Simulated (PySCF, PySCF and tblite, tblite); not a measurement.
# C₅H₇NSe: a path driven as rotation about a bond, and NMR exchange, part 2 of 2

PySCF and tblite. Atoms count from 0. Earlier steps stand in the parts before.

## 8. Shieldings, saddle of leg 1: PBE0/pcSseg-1 in dimethylsulfoxide

Job settings and geometry (Å):

```
{"job": {"kind": "nmr", "xc": "PBE0", "basis": "pcSseg-1", "solvent": "dimethylsulfoxide", "pop": false}, "charge": 0, "multiplicity": 1}
C      3.044639    -0.699401     0.500540
C      1.853713    -0.532709     0.596507
C      0.477269    -0.358047     0.755373
Se    -0.294964    -0.799666     2.315346
N     -0.199075     0.167707    -0.365796
C     -1.165391    -0.771339    -0.903395
C     -0.785969     1.464163    -0.083992
H      4.080818    -0.840352     0.405916
H     -0.656662    -1.705105    -1.141569
H     -1.581914    -0.352499    -1.817923
H     -1.983756    -0.980508    -0.198647
H     -1.580612     1.408778     0.674581
H     -1.202845     1.862418    -1.007439
H     -0.005250     2.136561     0.270500
```

Log:

```text
coarse grid: 55656 points
cycle   1  E = -2650.0178708314  dE = -5.782e-02  |g| = 7.372e-01  |ddm| = 3.809e+00
cycle   2  E = -2649.9880141277  dE =  2.986e-02  |g| = 6.240e-01  |ddm| = 8.974e-01
cycle   3  E = -2650.0391829263  dE = -5.117e-02  |g| = 3.283e-01  |ddm| = 8.038e-01
cycle   4  E = -2650.0650881712  dE = -2.591e-02  |g| = 9.470e-02  |ddm| = 3.679e-01
cycle   5  E = -2650.0670370899  dE = -1.949e-03  |g| = 1.898e-02  |ddm| = 8.676e-02
cycle   6  E = -2650.0671102322  dE = -7.314e-05  |g| = 5.942e-03  |ddm| = 2.084e-02
cycle   7  E = -2650.0671173022  dE = -7.070e-06  |g| = 2.352e-03  |ddm| = 8.434e-03
final grid: 117712 points
cycle   8  E = -2650.0671902612  dE =  3.740e-06  |g| = 4.443e-03  |ddm| = 8.217e-03
cycle   9  E = -2650.0671764246  dE =  1.384e-05  |g| = 8.595e-03  |ddm| = 1.429e-02
cycle  10  E = -2650.0671956761  dE = -1.925e-05  |g| = 4.795e-04  |ddm| = 9.236e-03
cycle  11  E = -2650.0671957339  dE = -5.781e-08  |g| = 1.258e-04  |ddm| = 5.333e-04
cycle  12  E = -2650.0671957382  dE = -4.312e-09  |g| = 2.751e-05  |ddm| = 1.255e-04
cycle  13  E = -2650.0671957384  dE = -1.742e-10  |g| = 5.273e-06  |ddm| = 2.071e-05
converged SCF energy = -2650.0671957384

GIAO shielding tensors (ppm)
atom      isotropic    diamagn.    paramagn.     s11        s22        s33       span
  0 C       79.765     255.072    -175.307     10.334     60.847    168.114    157.780
  1 C       91.566     251.313    -159.747    -10.357     -5.045    290.098    300.455
  2 C     -100.265     254.240    -354.505   -352.319    -53.267    104.792    457.112
  3 Se    -890.519    2997.141   -3887.660  -3542.439  -1235.311   2106.194   5648.633
  4 N      166.330     324.817    -158.487     69.051    175.973    253.965    184.914
  5 C      134.297     246.562    -112.265     95.287    124.568    183.036     87.750
  6 C      134.303     246.564    -112.262     95.321    124.537    183.050     87.728
  7 H       26.579      32.639      -6.060     21.918     23.869     33.949     12.031
  8 H       29.066      29.444      -0.378     24.376     26.953     35.869     11.494
  9 H       28.566      29.514      -0.948     25.214     26.344     34.140      8.926
 10 H       28.694      29.507      -0.813     24.593     28.489     33.001      8.408
 11 H       28.699      29.509      -0.810     24.604     28.481     33.010      8.406
 12 H       28.570      29.516      -0.946     25.211     26.347     34.152      8.941
 13 H       29.067      29.446      -0.379     24.385     26.951     35.866     11.481
```

Run time: 27 s. Hardware: 1 thread of AMD EPYC 7B13, shared host; peak memory 0.94 GiB.

This run: HOMO -6.61 eV, LUMO -3.24 eV; dipole 2.31 D.

Orbitals, density, ELF and potential are computed afterwards from the orbital file.

Frontier orbitals at PBE0/pcSseg-1, with the share of their density that lies nearest to each atom:

| orbital | energy (eV) | lies on |
| --- | --- | --- |
| HOMO | -6.61 | Se3 69 %; N4 14 % |
| LUMO | -3.24 | Se3 36 %; C2 32 %; C0 17 % |

ELF in a plane through or near 7 of the atoms.

Values, 10 rows by 14 columns:
```
0.00 0.00 0.00 0.00 0.00 0.00 0.00 0.00 0.00 0.00 0.00 0.00 0.00 0.00
0.00 0.00 0.00 0.00 0.00 0.00 0.00 0.02 0.01 0.00 0.00 0.00 0.00 0.00
0.00 0.00 0.00 0.00 0.00 0.00 0.06 0.99 0.58 0.01 0.00 0.00 0.00 0.00
0.00 0.00 0.00 0.12 0.28 0.14 0.01 0.98 0.49 0.28 0.01 0.00 0.00 0.00
0.00 0.00 0.53 0.66 0.82 0.67 0.18 0.62 0.36 0.40 0.01 0.00 0.00 0.00
0.00 0.00 0.91 0.81 0.77 0.38 0.35 0.23 0.52 0.07 0.00 0.00 0.00 0.00
0.00 0.00 0.07 0.38 0.63 0.52 0.04 0.42 0.69 0.54 0.02 0.00 0.00 0.00
0.00 0.00 0.00 0.01 0.07 0.02 0.05 1.00 0.71 0.08 0.00 0.00 0.00 0.00
0.00 0.00 0.00 0.00 0.00 0.00 0.00 0.80 0.16 0.00 0.00 0.00 0.00 0.00
0.00 0.00 0.00 0.00 0.00 0.00 0.00 0.00 0.00 0.00 0.00 0.00 0.00 0.00
```
The map spans 13.4 Å across and 9.3 Å up, centred on the molecule. Atoms in the plane (x, y in Å): C0 (-3.1, 0.0), C1 (-2.0, 0.0), N4 (0.3, 0.0), C5 (1.1, -1.2), C6 (1.1, 1.2), H8 (0.5, -2.1), H13 (0.5, 2.1).

On the surface of density 0.002 e/bohr³ the electrostatic potential runs from -1.31 V near Se3 to 1.88 V near H7.

## 9. Single-point energy: PBE0/pcSseg-1 in dimethylsulfoxide

Job settings and geometry (Å):

```
{"job": {"kind": "sp", "xc": "PBE0", "basis": "pcSseg-1", "solvent": "dimethylsulfoxide", "pop": false}, "charge": 0, "multiplicity": 1}
C      3.092154    -0.717025     0.526405
C      1.902094    -0.558620     0.644319
C      0.519620    -0.360755     0.743340
Se    -0.372983    -0.753277     2.226520
N     -0.185441     0.165067    -0.365306
C      0.240910     1.514354    -0.688130
C     -0.138766    -0.726602    -1.509561
H      4.129129    -0.864890     0.450505
H      0.158930     2.132272     0.205443
H     -0.428277     1.911168    -1.450609
H      1.275063     1.559625    -1.059478
H      0.870729    -0.825883    -1.934508
H     -0.809667    -0.336920    -2.274288
H     -0.491533    -1.710805    -1.202984
```

Log:

```text
coarse grid: 55656 points
cycle   1  E = -2650.0186317198  dE = -5.361e-02  |g| = 7.368e-01  |ddm| = 3.816e+00
cycle   2  E = -2649.9936774958  dE =  2.495e-02  |g| = 6.071e-01  |ddm| = 9.936e-01
cycle   3  E = -2650.0393505552  dE = -4.567e-02  |g| = 3.280e-01  |ddm| = 7.700e-01
cycle   4  E = -2650.0652376670  dE = -2.589e-02  |g| = 9.301e-02  |ddm| = 3.560e-01
cycle   5  E = -2650.0670876623  dE = -1.850e-03  |g| = 1.913e-02  |ddm| = 9.111e-02
cycle   6  E = -2650.0671610428  dE = -7.338e-05  |g| = 5.956e-03  |ddm| = 2.222e-02
cycle   7  E = -2650.0671684408  dE = -7.398e-06  |g| = 2.261e-03  |ddm| = 8.594e-03
final grid: 117712 points
cycle   8  E = -2650.0672091772  dE =  3.066e-06  |g| = 4.113e-03  |ddm| = 7.859e-03
cycle   9  E = -2650.0671981187  dE =  1.106e-05  |g| = 7.793e-03  |ddm| = 1.320e-02
cycle  10  E = -2650.0672137289  dE = -1.561e-05  |g| = 4.690e-04  |ddm| = 8.428e-03
cycle  11  E = -2650.0672137833  dE = -5.443e-08  |g| = 1.228e-04  |ddm| = 4.857e-04
cycle  12  E = -2650.0672137872  dE = -3.886e-09  |g| = 2.522e-05  |ddm| = 1.272e-04
cycle  13  E = -2650.0672137873  dE = -1.392e-10  |g| = 5.759e-06  |ddm| = 1.924e-05
converged SCF energy = -2650.0672137873
```

Wall time 11 s (1 thread of AMD EPYC 7B13, shared host); peak memory 0.72 GiB.

This run: HOMO -6.41 eV, LUMO -3.17 eV; dipole 4.30 D.

## 10. Kinetics and line shapes

Job settings and geometry (Å):

```
{"job": {"smiles": "C#CC(=[Se])N(C)C", "charge": 0, "mult": 1, "motion": "rotation", "what": "amide", "atoms": [2, 4], "drives": [{"terms": [["t", [1, 2, 4, 5], 0.25], ["t", [1, 2, 4, 6], 0.25], ["t", [3, 2, 4, 5], 0.25], ["t", [3, 2, 4, 6], 0.25]], "by": 180, "n": 12}], "flip": [2, 4], "study": "path", "level": {"kind": "nmr", "xc": "PBE0", "basis": "pcSseg-1", "solvent": "dimethylsulfoxide"}, "fields": [100, 600, 800], "first": 1, "seed": 34, "kind": "path"}, "charge": 0, "multiplicity": 1}
C      2.593282    -1.536739     0.353639
C      1.692383    -0.750437     0.491601
C      0.722970     0.230505     0.781439
Se     1.092454     1.316201     2.185415
N     -0.373783     0.293856     0.023432
C     -0.603284    -0.603709    -1.080887
C     -1.418145     1.258357     0.237842
H      3.369845    -2.229420     0.218025
H      0.226464    -1.299886    -1.182378
H     -0.708265    -0.033763    -2.008040
H     -1.525613    -1.167397    -0.916747
H     -2.362786     0.748072     0.439379
H     -1.538499     1.881961    -0.650930
H     -1.167703     1.891926     1.086044
```

Log:

```text
stationary points (kcal/mol above the start)
  n  kind          group   xTB      DFT    lowest mode
  0  minimum      Cs       0.00     0.00      45.8
  1  saddle       Cs      19.28    26.27    -120.0
  2  saddle       Cs      19.35    26.22    -112.1
  3  minimum      Cs       0.00     0.00      46.0

GFN2-xTB energies: T/K, barrier G, reaction G (kcal/mol), k forward, k back (1/s)
 150.00    19.19     0.00   1.36e-15   1.36e-15
 200.00    19.33     0.00   1.24e-08   1.24e-08
 250.00    19.47     0.00   0.000192   0.000192
 298.15    19.61     0.00        0.1        0.1
 350.00    19.77     0.00       12.5       12.6
 400.00    19.92     0.00        410        412
 500.00    20.23     0.00   5.58e+04   5.61e+04

PBE0/pcSseg-1 + D3(BJ), IEF-PCM dimethylsulfoxide energies: T/K, barrier G, reaction G (kcal/mol), k forward, k back (1/s)
 150.00    26.06    -0.00   1.11e-25   1.11e-25
 200.00    26.20    -0.00   3.36e-16   3.35e-16
 250.00    26.34    -0.00    1.7e-10    1.7e-10
 298.15    26.48    -0.00   8.41e-07   8.41e-07
 350.00    26.63     0.00   0.000596   0.000596
 400.00    26.79     0.00     0.0676     0.0677
 500.00    27.10     0.00       52.5       52.7
```

Barriers by level (kcal/mol; entropies in cal/(mol K)). Zero-point and thermal terms come from xTB in every row. ΔG‡ leaves symmetry out; the rate counts equivalent paths (a factor of 2) and all 2 saddles; effective ΔG‡, where given, is the barrier that would give that rate by Eyring's equation alone:

| level | ΔE‡ | with zero-point | ΔH‡ | ΔS‡ | ΔG‡ (298 K) | ΔE of reaction | k at 298 K (1/s) | effective ΔG‡ |
| --- | --- | --- | --- | --- | --- | --- | --- | --- |
| GFN2-xTB | 19.35 | 18.89 | 18.27 | -4.5 | 19.61 | 0.00 | 0.1 | 18.82 |
| PBE0/pcSseg-1 + D3(BJ), IEF-PCM dimethylsulfoxide | 26.22 | 25.76 | 25.14 | -4.5 | 26.48 | 0.00 | 8.4e-07 | 25.74 |

Sites that the driver pairs across this motion, and where their lines would merge (no couplings; faster rotations or exchange between molecules can average them sooner):

| nucleus | sites: shielding (ppm) | proton frequency (MHz) | spread (Hz) | coalescence (K) | lines at 298 K |
| --- | --- | --- | --- | --- | --- |
| ¹³C | C5: 141.7; C6: 145.3 | 100 | 89 | 526 | 2 |
| ¹³C | C5: 141.7; C6: 145.3 | 600 | 534 | 566 | 2 |
| ¹³C | C5: 141.7; C6: 145.3 | 800 | 712 | 573 | 2 |
| ¹H | H8, H9, H10: 27.86; H11, H12, H13: 27.70 | 100 | 17 | 493 | 2 |
| ¹H | H8, H9, H10: 27.86; H11, H12, H13: 27.70 | 600 | 99 | 528 | 2 |
| ¹H | H8, H9, H10: 27.86; H11, H12, H13: 27.70 | 800 | 132 | 534 | 2 |

## 11. Summary of results

This closing draws on all 2 parts.

| quantity | value |
| --- | --- |
| barrier (PBE0/pcSseg-1 + D3(BJ), IEF-PCM dimethylsulfoxide) | ΔE‡ 26.2, ΔG‡(298 K) 26.5 kcal/mol |
| barrier (GFN2-xTB) | ΔE‡ 19.4 kcal/mol |
| rate at 298 K | 8.4e-07 s⁻¹ |
| end of the path | the start, renumbered or mirrored |
| coalescence of ¹³C C5 | 573 K at 800 MHz |

The barrier is 26.2 kcal/mol at the DFT level (xTB: 19.4); with thermal terms and the count of paths the DFT value gives a rate of 8.4e-07 s⁻¹ at 298 K. An error of 1.4 kcal/mol changes that rate tenfold. The ¹³C lines of C5 and its partners, 712 Hz apart at 800 MHz, merge at 573 K, so by this path alone the exchange at 298 K is slow for them; other paths were not followed.
